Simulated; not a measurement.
# NaC4: a trial structure relaxed, part 3 of 4

Where does this trial cell of NaC4 go when cell and atoms are let free?

DFT PBE, scalar-relativistic, plane waves, PAW. The steps go on from the part before.

## (6) Relaxation on the finer mesh

The end of the coarse run is made exact in the group found at a tolerance of 0.06 Å and reduced to its primitive cell.

The input, input.yaml:

```yaml
crystal:
  lattice:
    - [4.3872658628, 0.0, 0.0]
    - [-2.1936329314, 3.7994836903, 0.0]
    - [0.0, 0.0, 8.7342700898]
  atoms:
    - { symbol: Na, position: [0.0, 0.0, 0.0] }
    - { symbol: Na, position: [0.3333333333, 0.6666666667, 0.5] }
    - { symbol: Na, position: [0.6666666667, 0.3333333333, 0.5] }
    - { symbol: C, position: [0.3333333333, 0.6666666667, 0.1666713705] }
    - { symbol: C, position: [0.3333333333, 0.6666666667, 0.8333286295] }
    - { symbol: C, position: [0.6666666667, 0.3333333333, 0.8333286295] }
    - { symbol: C, position: [0.6666666667, 0.3333333333, 0.1666713705] }
    - { symbol: C, position: [0.6194645759, 0.0, 0.7500710899] }
    - { symbol: C, position: [0.0, 0.6194645759, 0.7500710899] }
    - { symbol: C, position: [0.3805354241, 0.3805354241, 0.7500710899] }
    - { symbol: C, position: [0.0, 0.3805354241, 0.2499289101] }
    - { symbol: C, position: [0.3805354241, 0.0, 0.2499289101] }
    - { symbol: C, position: [0.6194645759, 0.6194645759, 0.2499289101] }
    - { symbol: C, position: [0.3333333333, 0.6666666667, 0.0] }
    - { symbol: C, position: [0.6666666667, 0.3333333333, 0.0] }
basis:
  ecutwfc: 420
kpoints:
  mp_grid: { grid: [12, 12, 4] }
hamiltonian:
  xc: pbe
scf:
  occupations: { method: gaussian, width: 0.1 }
output:
  forces: true
  stress: true
  eigenvalues: true
relax:
  adjacent_minimum: "off"
  f_tol: 0.01
  max_steps: 80
  cell: { stress_tol: 0.05 }
```

Started as:

```console
$ dft run input.yaml --threads 1 --pin off --max-ram 2560MiB --backend cpu --events-out ev --progress --plain --runs-dir out
```

Output:

```text
Warning: RAYON_NUM_THREADS=1 ignored (pool sized by the plan → 1); use --threads N
[... 9 set-up lines as earlier in the session ...]
Crystal: 15 atoms, lattice volume = 145.595 Å³
Basis set: ecut = 420 eV, 2915 PW (Γ), exchange–correlation on 60×60×120 points (8 copies of the dense FFT grid, shifted against one another)
Bands: 53, of which v1, the nominal top of the filled ones, is band 38 counted from 1 (37 counted from 0)
[... 1 set-up line as earlier in the session ...]
Space group: P-31m (ITA 162), of the structure as read, at distance tolerance 5.3e-5 Å
k-points: 69 of 576
[... 8 set-up lines as earlier in the session ...]
SCF iter   1: F=—  HF=-7445.956699 eV  |F-HF|=—  |Δ(HF+E_count)|=         —  Δρ=8.74e-3  dr2=2.76e-1  ethr=1.77e-3  ⟨swp⟩=6.4  Hψ=15382  notcnv=0  defer=115
preconditioner: auto → LDOS  [metal: Δε(μ)=0.009 eV  Ē_g=16.548 eV  σ=0.100 eV  W_gap=0.05  n_scr=36 (ndim 8)  ℏωp=25.6 eV  f_vac=0.046  D(μ)=8.81/eV (n_scr^D=86)  β→1.0]
SCF iter   2: F=—  HF=-7445.926768 eV  |F-HF|=—  |Δ(HF+E_count)|=   2.99e-2  Δρ=5.82e-3  dr2=3.44e-2  ethr=3.68e-4  ⟨swp⟩=2.5  Hψ=6116  notcnv=0  defer=610
SCF iter   3: F=—  HF=-7445.923803 eV  |F-HF|=—  |Δ(HF+E_count)|=   2.97e-3  Δρ=1.95e-3  dr2=1.88e-2  ethr=4.58e-5  ⟨swp⟩=2.8  Hψ=5870  notcnv=0  defer=610
SCF iter   4: F=—  HF=-7445.922653 eV  |F-HF|=—  |Δ(HF+E_count)|=   1.15e-3  Δρ=9.72e-4  dr2=5.72e-3  ethr=2.50e-5  ⟨swp⟩=1.0  Hψ=3047  notcnv=0  defer=610
SCF iter   5: F=—  HF=-7445.922064 eV  |F-HF|=—  |Δ(HF+E_count)|=   5.88e-4  Δρ=3.17e-4  dr2=5.76e-4  ethr=7.63e-6  ⟨swp⟩=1.2  Hψ=3125  notcnv=0  defer=610
SCF iter   6: F=—  HF=-7445.922025 eV  |F-HF|=—  |Δ(HF+E_count)|=   3.97e-5  Δρ=9.16e-5  dr2=2.45e-5  ethr=7.67e-7  ⟨swp⟩=2.2  Hψ=3975  notcnv=0  defer=610
SCF iter   7: F=—  HF=-7445.922337 eV  |F-HF|=—  |Δ(HF+E_count)|=   3.12e-4  Δρ=3.21e-5  dr2=2.89e-6  ethr=3.27e-8  ⟨swp⟩=2.0  Hψ=5206  notcnv=0  defer=610
SCF iter   8: F=—  HF=-7445.922337 eV  |F-HF|=—  |Δ(HF+E_count)|=   1.30e-8  Δρ=1.09e-5  dr2=2.05e-7  ethr=3.85e-9  ⟨swp⟩=1.4  Hψ=3497  notcnv=0  defer=610
SCF iter   9: F=-7445.922337 eV  HF=-7445.922337 eV  |F-HF|=7.56e-9  |Δ(HF+E_count)|=   5.40e-8  Δρ=3.24e-6  dr2=1.87e-8  ethr=1.33e-10  ⟨swp⟩=14.2  Hψ=16210  notcnv=0
SCF 1 converged in 9 iterations: F = -7445.922337 eV  dr2 = 1.87e-8
relax step   1: F+E_penalty+E_count = -7445.92233707 eV  Δ(F+E_penalty+E_count) = +0.000e0 eV  max|allowed force component| = 3.298e-2 eV/Å  Δτ_max = 0.0000 Å  P = -0.045 GPa  Ω = 145.595 Å³  (9 SCF iters, dr2 threshold 1.00e-7 eV, accepted)
Crystal: 15 atoms, lattice volume = 145.508 Å³
Initial density: handed on by an earlier stage of this run
Initial wavefunctions: those handed on with the density
iter 1 solved again at ethr=1.04e-6 eV; its pass at ethr=3.10e-3 eV (dr2=7.78e-4 eV) is discarded
SCF iter   1: F=—  HF=-7445.923207 eV  |F-HF|=—  |Δ(HF+E_count)|=         —  Δρ=9.38e-4  dr2=7.70e-4  ethr=1.04e-6  ⟨swp⟩=2.0  Hψ=11966  notcnv=0
preconditioner: auto → LDOS  [metal: Δε(μ)=0.003 eV  Ē_g=16.542 eV  σ=0.100 eV  W_gap=0.02  n_scr=36 (ndim 8)  ℏωp=25.6 eV  f_vac=0.044  D(μ)=9.52/eV (n_scr^D=110)  β→1.0]
SCF iter   2: F=—  HF=-7445.923158 eV  |F-HF|=—  |Δ(HF+E_count)|=   4.94e-5  Δρ=5.42e-4  dr2=4.83e-4  ethr=1.03e-6  ⟨swp⟩=2.0  Hψ=4746  notcnv=0
SCF iter   3: F=—  HF=-7445.923077 eV  |F-HF|=—  |Δ(HF+E_count)|=   8.08e-5  Δρ=1.21e-4  dr2=4.46e-5  ethr=6.45e-7  ⟨swp⟩=2.0  Hψ=4095  notcnv=0
SCF iter   4: F=—  HF=-7445.923381 eV  |F-HF|=—  |Δ(HF+E_count)|=   3.04e-4  Δρ=4.52e-5  dr2=8.91e-6  ethr=5.94e-8  ⟨swp⟩=2.3  Hψ=4916  notcnv=0
SCF iter   5: F=—  HF=-7445.923380 eV  |F-HF|=—  |Δ(HF+E_count)|=   6.69e-7  Δρ=1.36e-5  dr2=4.74e-7  ethr=1.19e-8  ⟨swp⟩=1.4  Hψ=3907  notcnv=0
SCF iter   6: F=—  HF=-7445.923380 eV  |F-HF|=—  |Δ(HF+E_count)|=   6.79e-8  Δρ=4.91e-6  dr2=6.89e-8  ethr=6.32e-10  ⟨swp⟩=2.1  Hψ=5853  notcnv=0
SCF iter   7: F=-7445.923380 eV  HF=-7445.923380 eV  |F-HF|=2.27e-9  |Δ(HF+E_count)|=   2.30e-9  Δρ=1.27e-6  dr2=4.65e-9  ethr=9.07e-11  ⟨swp⟩=10.5  Hψ=14138  notcnv=0
SCF 2 converged in 7 iterations: F = -7445.923380 eV  dr2 = 4.65e-9
relax step   2: F+E_penalty+E_count = -7445.92338043 eV  Δ(F+E_penalty+E_count) = -1.043e-3 eV  max|allowed force component| = 3.454e-2 eV/Å  Δτ_max = 0.0045 Å  P = -0.032 GPa  Ω = 145.508 Å³  energy of the carried Pulay correction = +2.357e-4 eV  (7 SCF iters, dr2 threshold 6.80e-8 eV, accepted)
Crystal: 15 atoms, lattice volume = 144.971 Å³
Basis set: ecut = 420 eV, 2891 PW (Γ), exchange–correlation on 60×60×120 points (8 copies of the dense FFT grid, shifted against one another)
iter 1 solved again at ethr=1.75e-5 eV; its pass at ethr=3.10e-3 eV (dr2=1.31e-2 eV) is discarded
SCF iter   1: F=—  HF=-7445.927962 eV  |F-HF|=—  |Δ(HF+E_count)|=         —  Δρ=3.67e-3  dr2=1.30e-2  ethr=1.75e-5  ⟨swp⟩=2.2  Hψ=13179  notcnv=0
preconditioner: auto → LDOS  [metal: Δε(μ)=0.002 eV  Ē_g=16.538 eV  σ=0.100 eV  W_gap=0.01  n_scr=36 (ndim 8)  ℏωp=25.6 eV  f_vac=0.043  D(μ)=9.52/eV (n_scr^D=110)  β→1.0]
SCF iter   2: F=—  HF=-7445.927151 eV  |F-HF|=—  |Δ(HF+E_count)|=   8.11e-4  Δρ=1.93e-3  dr2=6.70e-3  ethr=1.73e-5  ⟨swp⟩=2.0  Hψ=4608  notcnv=0
SCF iter   3: F=—  HF=-7445.926227 eV  |F-HF|=—  |Δ(HF+E_count)|=   9.25e-4  Δρ=5.75e-4  dr2=1.04e-3  ethr=8.94e-6  ⟨swp⟩=2.0  Hψ=4071  notcnv=0
SCF iter   4: F=—  HF=-7445.926152 eV  |F-HF|=—  |Δ(HF+E_count)|=   7.45e-5  Δρ=2.52e-4  dr2=3.07e-4  ethr=1.39e-6  ⟨swp⟩=1.1  Hψ=3658  notcnv=0
SCF iter   5: F=—  HF=-7445.926127 eV  |F-HF|=—  |Δ(HF+E_count)|=   2.54e-5  Δρ=7.51e-5  dr2=1.08e-5  ethr=4.09e-7  ⟨swp⟩=1.5  Hψ=3744  notcnv=0
SCF iter   6: F=—  HF=-7445.926428 eV  |F-HF|=—  |Δ(HF+E_count)|=   3.01e-4  Δρ=1.99e-5  dr2=6.59e-7  ethr=1.44e-8  ⟨swp⟩=2.0  Hψ=6112  notcnv=0
SCF iter   7: F=-7445.926428 eV  HF=-7445.926428 eV  |F-HF|=2.33e-8  |Δ(HF+E_count)|=   2.05e-7  Δρ=6.58e-6  dr2=6.78e-8  ethr=9.94e-11  ⟨swp⟩=10.4  Hψ=18929  notcnv=0
SCF 3 converged in 7 iterations: F = -7445.926428 eV  dr2 = 6.78e-8
relax step   3: F+E_penalty+E_count = -7445.92642813 eV  Δ(F+E_penalty+E_count) = -3.048e-3 eV  max|allowed force component| = 9.153e-3 eV/Å  Δτ_max = 0.0183 Å  P = -0.311 GPa  Ω = 144.971 Å³  energy of the carried Pulay correction = +1.702e-3 eV  (7 SCF iters, dr2 threshold 7.45e-8 eV, accepted)
Crystal: 15 atoms, lattice volume = 144.103 Å³
Basis set: ecut = 420 eV, 2819 PW (Γ), exchange–correlation on 60×60×120 points (8 copies of the dense FFT grid, shifted against one another)
iter 1 solved again at ethr=4.24e-6 eV; its pass at ethr=3.10e-3 eV (dr2=3.18e-3 eV) is discarded
SCF iter   1: F=—  HF=-7445.929037 eV  |F-HF|=—  |Δ(HF+E_count)|=         —  Δρ=1.26e-3  dr2=3.12e-3  ethr=4.24e-6  ⟨swp⟩=2.0  Hψ=12553  notcnv=0
preconditioner: auto → LDOS  [metal: Δε(μ)=0.002 eV  Ē_g=16.570 eV  σ=0.100 eV  W_gap=0.01  n_scr=36 (ndim 8)  ℏωp=25.7 eV  f_vac=0.042  D(μ)=9.59/eV (n_scr^D=110)  β→1.0]
SCF iter   2: F=—  HF=-7445.928722 eV  |F-HF|=—  |Δ(HF+E_count)|=   3.15e-4  Δρ=4.49e-4  dr2=8.93e-4  ethr=4.16e-6  ⟨swp⟩=1.6  Hψ=4455  notcnv=0
SCF iter   3: F=—  HF=-7445.928684 eV  |F-HF|=—  |Δ(HF+E_count)|=   3.73e-5  Δρ=2.94e-4  dr2=2.07e-4  ethr=1.19e-6  ⟨swp⟩=1.8  Hψ=5233  notcnv=0
SCF iter   4: F=—  HF=-7445.928953 eV  |F-HF|=—  |Δ(HF+E_count)|=   2.68e-4  Δρ=1.20e-4  dr2=6.02e-5  ethr=2.76e-7  ⟨swp⟩=2.1  Hψ=6095  notcnv=0
SCF iter   5: F=—  HF=-7445.928946 eV  |F-HF|=—  |Δ(HF+E_count)|=   6.03e-6  Δρ=2.48e-5  dr2=7.83e-7  ethr=8.03e-8  ⟨swp⟩=1.0  Hψ=3657  notcnv=0
SCF iter   6: F=-7445.928947 eV  HF=-7445.928947 eV  |F-HF|=1.84e-7  |Δ(HF+E_count)|=   2.71e-7  Δρ=1.17e-5  dr2=2.85e-7  ethr=5.47e-10  ⟨swp⟩=11.5  Hψ=16830  notcnv=0
SCF 4 converged in 6 iterations: F = -7445.928947 eV  dr2 = 2.85e-7
relax step   4: F+E_penalty+E_count = -7445.92894656 eV  Δ(F+E_penalty+E_count) = -2.518e-3 eV  max|allowed force component| = 4.511e-2 eV/Å  Δτ_max = 0.0060 Å  P = +0.307 GPa  Ω = 144.103 Å³  energy of the carried Pulay correction = +4.083e-3 eV  (6 SCF iters, dr2 threshold 4.10e-7 eV, accepted)
Crystal: 15 atoms, lattice volume = 144.321 Å³
iter 1 solved again at ethr=7.31e-7 eV; its pass at ethr=3.10e-3 eV (dr2=5.48e-4 eV) is discarded
SCF iter   1: F=—  HF=-7445.928648 eV  |F-HF|=—  |Δ(HF+E_count)|=         —  Δρ=6.66e-4  dr2=5.44e-4  ethr=7.31e-7  ⟨swp⟩=2.0  Hψ=11435  notcnv=0
preconditioner: auto → LDOS  [metal: Δε(μ)=0.005 eV  Ē_g=16.555 eV  σ=0.100 eV  W_gap=0.03  n_scr=36 (ndim 8)  ℏωp=25.7 eV  f_vac=0.042  D(μ)=9.65/eV (n_scr^D=110)  β→1.0]
SCF iter   2: F=—  HF=-7445.928872 eV  |F-HF|=—  |Δ(HF+E_count)|=   2.24e-4  Δρ=3.12e-4  dr2=2.71e-4  ethr=7.25e-7  ⟨swp⟩=2.6  Hψ=5102  notcnv=0
SCF iter   3: F=—  HF=-7445.928849 eV  |F-HF|=—  |Δ(HF+E_count)|=   2.27e-5  Δρ=1.39e-4  dr2=5.74e-5  ethr=3.61e-7  ⟨swp⟩=1.7  Hψ=3753  notcnv=0
SCF iter   4: F=—  HF=-7445.928845 eV  |F-HF|=—  |Δ(HF+E_count)|=   4.17e-6  Δρ=6.71e-5  dr2=2.07e-5  ethr=7.65e-8  ⟨swp⟩=1.1  Hψ=3673  notcnv=0
SCF iter   5: F=—  HF=-7445.928843 eV  |F-HF|=—  |Δ(HF+E_count)|=   2.11e-6  Δρ=1.47e-5  dr2=8.48e-7  ethr=2.76e-8  ⟨swp⟩=1.3  Hψ=3722  notcnv=0
SCF iter   6: F=-7445.928843 eV  HF=-7445.928843 eV  |F-HF|=8.13e-8  |Δ(HF+E_count)|=   1.09e-7  Δρ=6.22e-6  dr2=1.07e-7  ethr=8.04e-10  ⟨swp⟩=10.7  Hψ=15390  notcnv=0
SCF 5 converged in 6 iterations: F = -7445.928843 eV  dr2 = 1.07e-7
relax step   5: F+E_penalty+E_count = -7445.92884260 eV  Δ(F+E_penalty+E_count) = +1.040e-4 eV  max|allowed force component| = 9.248e-3 eV/Å  Δτ_max = 0.0030 Å  P = +0.018 GPa  Ω = 144.321 Å³  energy of the carried Pulay correction = +3.483e-3 eV  (6 SCF iters, dr2 threshold 6.03e-7 eV, accepted)
Initial wavefunctions: pseudopotential atomic-orbital guess (no wavefunctions were taken with the density)
iter 1 solved again at ethr=9.40e-8 eV; its pass at ethr=3.10e-3 eV (dr2=7.05e-5 eV) is discarded
SCF iter   1: F=—  HF=-7445.925281 eV  |F-HF|=—  |Δ(HF+E_count)|=         —  Δρ=4.64e-5  dr2=4.87e-7  ethr=9.40e-8  ⟨swp⟩=3.2  Hψ=24760  notcnv=0
preconditioner: auto → LDOS  [metal: Δε(μ)=0.004 eV  Ē_g=16.555 eV  σ=0.100 eV  W_gap=0.02  n_scr=36 (ndim 8)  ℏωp=25.7 eV  f_vac=0.043  D(μ)=9.64/eV (n_scr^D=110)  β→1.0]
SCF iter   2: F=—  HF=-7445.925579 eV  |F-HF|=—  |Δ(HF+E_count)|=   2.98e-4  Δρ=7.16e-6  dr2=5.73e-8  ethr=6.49e-10  ⟨swp⟩=2.4  Hψ=6366  notcnv=0
SCF iter   3: F=—  HF=-7445.925579 eV  |F-HF|=—  |Δ(HF+E_count)|=   1.86e-8  Δρ=3.23e-6  dr2=2.24e-8  ethr=7.65e-11  ⟨swp⟩=2.0  Hψ=6132  notcnv=0
SCF iter   4: F=—  HF=-7445.925579 eV  |F-HF|=—  |Δ(HF+E_count)|=   2.74e-9  Δρ=1.54e-6  dr2=7.90e-9  ethr=2.99e-11  ⟨swp⟩=2.0  Hψ=4153  notcnv=0
SCF iter   5: F=—  HF=-7445.925579 eV  |F-HF|=—  |Δ(HF+E_count)|=  4.87e-10  Δρ=1.03e-6  dr2=2.96e-9  ethr=1.05e-11  ⟨swp⟩=1.0  Hψ=3657  notcnv=0
SCF iter   6: F=—  HF=-7445.925579 eV  |F-HF|=—  |Δ(HF+E_count)|=  1.46e-10  Δρ=2.46e-7  dr2=1.72e-10  ethr=3.94e-12  ⟨swp⟩=1.0  Hψ=3657  notcnv=0
SCF iter   7: F=-7445.925579 eV  HF=-7445.925579 eV  |F-HF|=1.46e-11  |Δ(HF+E_count)|=  3.64e-12  Δρ=7.28e-8  dr2=1.70e-11  ethr=1.00e-12  ⟨swp⟩=7.9  Hψ=12212  notcnv=0
SCF 6 converged in 7 iterations: F = -7445.925579 eV  dr2 = 1.70e-11
relax step   6: F+E_penalty+E_count = -7445.92557946 eV  Δ(F+E_penalty+E_count) = +3.263e-3 eV  max|allowed force component| = 9.041e-3 eV/Å  Δτ_max = 0.0000 Å  P = -0.016 GPa  Ω = 144.321 Å³  stress off target by 2.84e-2 GPa  SCF on the basis re-selected at this cell (its energy is not comparable with the rows above)  (7 SCF iters)
basis re-selected at this cell: Δ(F+E_penalty+E_count) = +3.263e-3 eV, ΔP = -0.034 GPa vs the last step (what re-selecting the basis moved, of the pressure what is left beyond the Pulay correction that the steps carried, after the strain that the cell walked since its last selection, with what the two solves' SCF thresholds leave and, on support functions, any second-order correction that the steps lacked; it is no measure of the basis error at this ecutwfc). This SCF's stress stands 2.84e-2 GPa from its target on what of the cell is left free (relax.cell.stress_tol is 5.00e-2 GPa) and its largest allowed force component is 9.04e-3 eV/Å (relax.f_tol is 1.00e-2 eV/Å): within both
SCF converged after 7 iterations
Free energy (F): -7445.925579 eV
Harris-Foulkes:  -7445.925579 eV  (|F-HF|=1.46e-11)
Internal energy: -7445.877405 eV  (E = F + TS)
E sigma→0 (E₀):  -7445.901492 eV
Entropy (-TS):   -0.048175 eV (-3.212 meV/atom)
Fermi energy:    7.299568 eV
--- Per-component energies (eV) ---
  E_band       = -575.610760
  E_kinetic    = 1405.111831
  E_local      = -4994.751196  (includes V_loc(G=0)·N_el)
  E_nonlocal   = 673.450133
  E_hartree    = 1691.665790
  E_xc         = -685.273625
  E_vxc        = -853.861048  (∫ρ·V_xc dr)
  E_paw        = -1972.449920  (= ΣΔE_a)
  E_vpaw       = -188.892163  (= ΣTr[D̂ρ^β])
  E_aug_tail   = 0.000186  (compensation charges beyond the density's cutoff)
  E_ewald      = -3563.630604
  E_smearing   = -0.048175  (= −TS)
  E_closure    = 0.000000  (closes the sum)
  Σ components = -7445.925579   (vs F -7445.925579, Δ=0.00e0)
--- Forces (eV/Å), atoms counted from 1 ---
  atom   1  Na    -0.00000000     0.00000000     0.00000000
  atom   2  Na     0.00000000    -0.00000000    -0.00000000
  atom   3  Na     0.00000000     0.00000000     0.00000000
  atom   4  C     -0.00000000    -0.00000000    -0.00186310
  atom   5  C      0.00000000    -0.00000000     0.00186310
  atom   6  C      0.00000000     0.00000000     0.00186310
  atom   7  C     -0.00000000     0.00000000    -0.00186310
  atom   8  C      0.00309742    -0.00000000    -0.00904142
  atom   9  C     -0.00154871     0.00268244    -0.00904142
  atom  10  C     -0.00154871    -0.00268244    -0.00904142
  atom  11  C      0.00154871    -0.00268244     0.00904142
  atom  12  C     -0.00309742     0.00000000     0.00904142
  atom  13  C      0.00154871     0.00268244     0.00904142
  atom  14  C     -0.00000000     0.00000000     0.00000000
  atom  15  C     -0.00000000    -0.00000000    -0.00000000
  max |Σ_I F_I| component: 1.70e-16 eV/Å
--- Stress (GPa, compression-positive) ---
       -0.028415       0.000000       0.000000
        0.000000      -0.028415       0.000000
        0.000000       0.000000       0.008574
  P = ⅓ Tr σ = -0.0161 GPa (-0.161 kbar)
--- Band table (eV; the first three rows and the last of 69) ---
  k-point 0: bands = ["-44.4934", "-44.4125", "-44.3813", "-16.6115", "-16.6115", "-16.3779", "-16.3779", "-16.3538", "-16.3340", "-16.2405", "-16.2405", "-16.2039", "-11.6934", "-10.8591", "-7.1390", "-6.2321", "-5.9988", "-3.9830", "-3.9830", "-3.6357", "-3.6357", "-2.7760", "-2.5327", "-0.3157", "0.6307", "0.6307", "0.8709", "0.8709", "2.9426", "4.0137", "4.0137", "4.7313", "5.5086", "5.8742", "5.8742", "6.0695", "7.4758", "7.4758", "8.0226", "8.0226", "9.4376", "9.4376", "9.5856", "9.5856", "10.7386", "13.0892", "13.9336", "14.6265", "14.6265", "14.8272", "14.8272", "16.9864", "16.9864"]
  k-point 1: bands = ["-44.4934", "-44.4125", "-44.3813", "-16.6115", "-16.6115", "-16.3779", "-16.3779", "-16.3514", "-16.3364", "-16.2405", "-16.2405", "-16.2039", "-11.6842", "-10.8731", "-7.1367", "-6.2090", "-6.0039", "-3.9842", "-3.9842", "-3.6345", "-3.6345", "-2.8232", "-2.5236", "-0.3246", "0.6319", "0.6319", "0.8688", "0.8688", "3.1955", "4.0147", "4.0147", "4.4893", "5.5394", "5.8841", "5.8841", "5.9362", "7.4582", "7.4582", "8.0044", "8.0044", "9.4523", "9.4523", "9.5875", "9.5875", "11.1140", "12.8968", "14.0300", "14.5148", "14.5148", "15.1811", "15.1811", "16.8848", "16.9377"]
  k-point 2: bands = ["-44.4934", "-44.4125", "-44.3813", "-16.6115", "-16.6115", "-16.3779", "-16.3779", "-16.3479", "-16.3401", "-16.2405", "-16.2405", "-16.2039", "-11.6747", "-10.8874", "-7.1343", "-6.1857", "-6.0090", "-3.9854", "-3.9854", "-3.6331", "-3.6331", "-2.8701", "-2.5142", "-0.3331", "0.6333", "0.6333", "0.8668", "0.8668", "3.6807", "4.0034", "4.0162", "4.0162", "5.5864", "5.8083", "5.8943", "5.8943", "7.4419", "7.4419", "7.9859", "7.9859", "9.4676", "9.4676", "9.5895", "9.5895", "11.6295", "12.5480", "14.1398", "14.4966", "14.4966", "15.5046", "15.5046", "16.6788", "16.8340"]
  k-point 68: bands = ["-44.4375", "-44.4375", "-44.4122", "-16.6729", "-16.4300", "-16.4300", "-16.4000", "-16.4000", "-16.3316", "-16.2741", "-16.2741", "-16.1831", "-10.0153", "-10.0153", "-9.2346", "-9.2346", "-5.0666", "-4.8927", "-4.8927", "-4.6556", "-1.8839", "-1.8839", "-0.3030", "-0.3030", "0.2076", "0.2076", "2.3966", "3.1075", "3.6262", "3.7220", "4.4691", "4.8956", "4.8956", "5.6507", "5.6507", "6.0989", "6.7906", "6.7906", "7.3723", "8.7965", "8.7965", "8.8344", "8.8344", "9.6374", "12.6048", "13.7524", "13.7524", "14.4009", "14.5750", "14.5750", "15.9620", "15.9620", "17.0602"]
--- Relaxed structure (5 steps of the walk, 5 accepted, 1 SCFs on fresh bases) ---
  F+E_penalty+E_count = -7445.92557946 eV   max|allowed force component| = 9.041e-3 eV/Å   (the final SCF, on the basis selected at the relaxed cell)
  cell:  # Å, volume = 144.3211 Å³
    - [4.36769453136516, 1.4990731659147932e-33, 1.9273797847475914e-33]
    - [-2.18384726568258, 3.782534420132597, -9.636898923737957e-34]
    - [3.837072138352973e-33, 0.0, 8.735636193719031]
  atoms:
    - { symbol: Na, position: [-9.375253910291124e-21, 7.609470204228693e-21, 6.568650198680196e-21] }
    - { symbol: Na, position: [0.33333333333333326, 0.6666666666666666, 0.49999999999999994] }
    - { symbol: Na, position: [0.6666666666666665, 0.33333333333333326, 0.49999999999999994] }
    - { symbol: C, position: [0.33333333333333326, 0.6666666666666666, 0.16717430820476575] }
    - { symbol: C, position: [0.33333333333333326, 0.6666666666666666, 0.8328256917952339] }
    - { symbol: C, position: [0.6666666666666665, 0.33333333333333326, 0.8328256917952339] }
    - { symbol: C, position: [0.6666666666666665, 0.33333333333333326, 0.16717430820476575] }
    - { symbol: C, position: [0.6253201865238185, 7.609470204228729e-21, 0.7506089074112798] }
    - { symbol: C, position: [5.551115123125783e-17, 0.6253201865238186, 0.7506089074112798] }
    - { symbol: C, position: [0.3746798134761814, 0.37467981347618146, 0.7506089074112798] }
    - { symbol: C, position: [2.7755575615628914e-17, 0.37467981347618146, 0.2493910925887201] }
    - { symbol: C, position: [0.3746798134761814, 7.609470204229675e-21, 0.2493910925887201] }
    - { symbol: C, position: [0.6253201865238185, 0.6253201865238186, 0.2493910925887201] }
    - { symbol: C, position: [0.33333333333333326, 0.6666666666666666, 6.568650198680196e-21] }
    - { symbol: C, position: [0.6666666666666665, 0.33333333333333326, 6.568650198680195e-21] }
```

Wall time 6.8 min (1 thread of Arm Neoverse N1, shared host); peak memory 0.64 GiB.

Step by step:

```csv
step,E - E(step 1) (eV/cell),largest force component (eV/Å),pressure (GPa),volume (Å³)
1,0.0000,0.0330,-0.05,145.59
2,-0.0010,0.0345,-0.03,145.51
3,-0.0041,0.0092,-0.31,144.97
4,-0.0066,0.0451,0.31,144.10
5,-0.0065,0.0092,0.02,144.32
6,-0.0032,0.0090,-0.02,144.32
```

Step 1 is the start. Step 6 repeats the geometry before it on a plane-wave basis chosen anew for that cell, so its energy need not be comparable with the rows above.

|  | before | after | change |
| --- | --- | --- | --- |
| a (Å) | 4.387 | 4.368 | -0.4 % |
| b (Å) | 4.387 | 4.368 | -0.4 % |
| c (Å) | 8.734 | 8.736 | 0.0 % |
| volume (Å³/atom) | 9.71 | 9.62 | -0.9 % |
| shortest distance (Å) | 1.456 | 1.460 | +0.3 % |
| space group (0.01 Å) | P-31m | P-31m | same |

Forces and stress were held to the start's 12 operations: a distortion of lower symmetry was not tested.

[end of part 3 of 4]
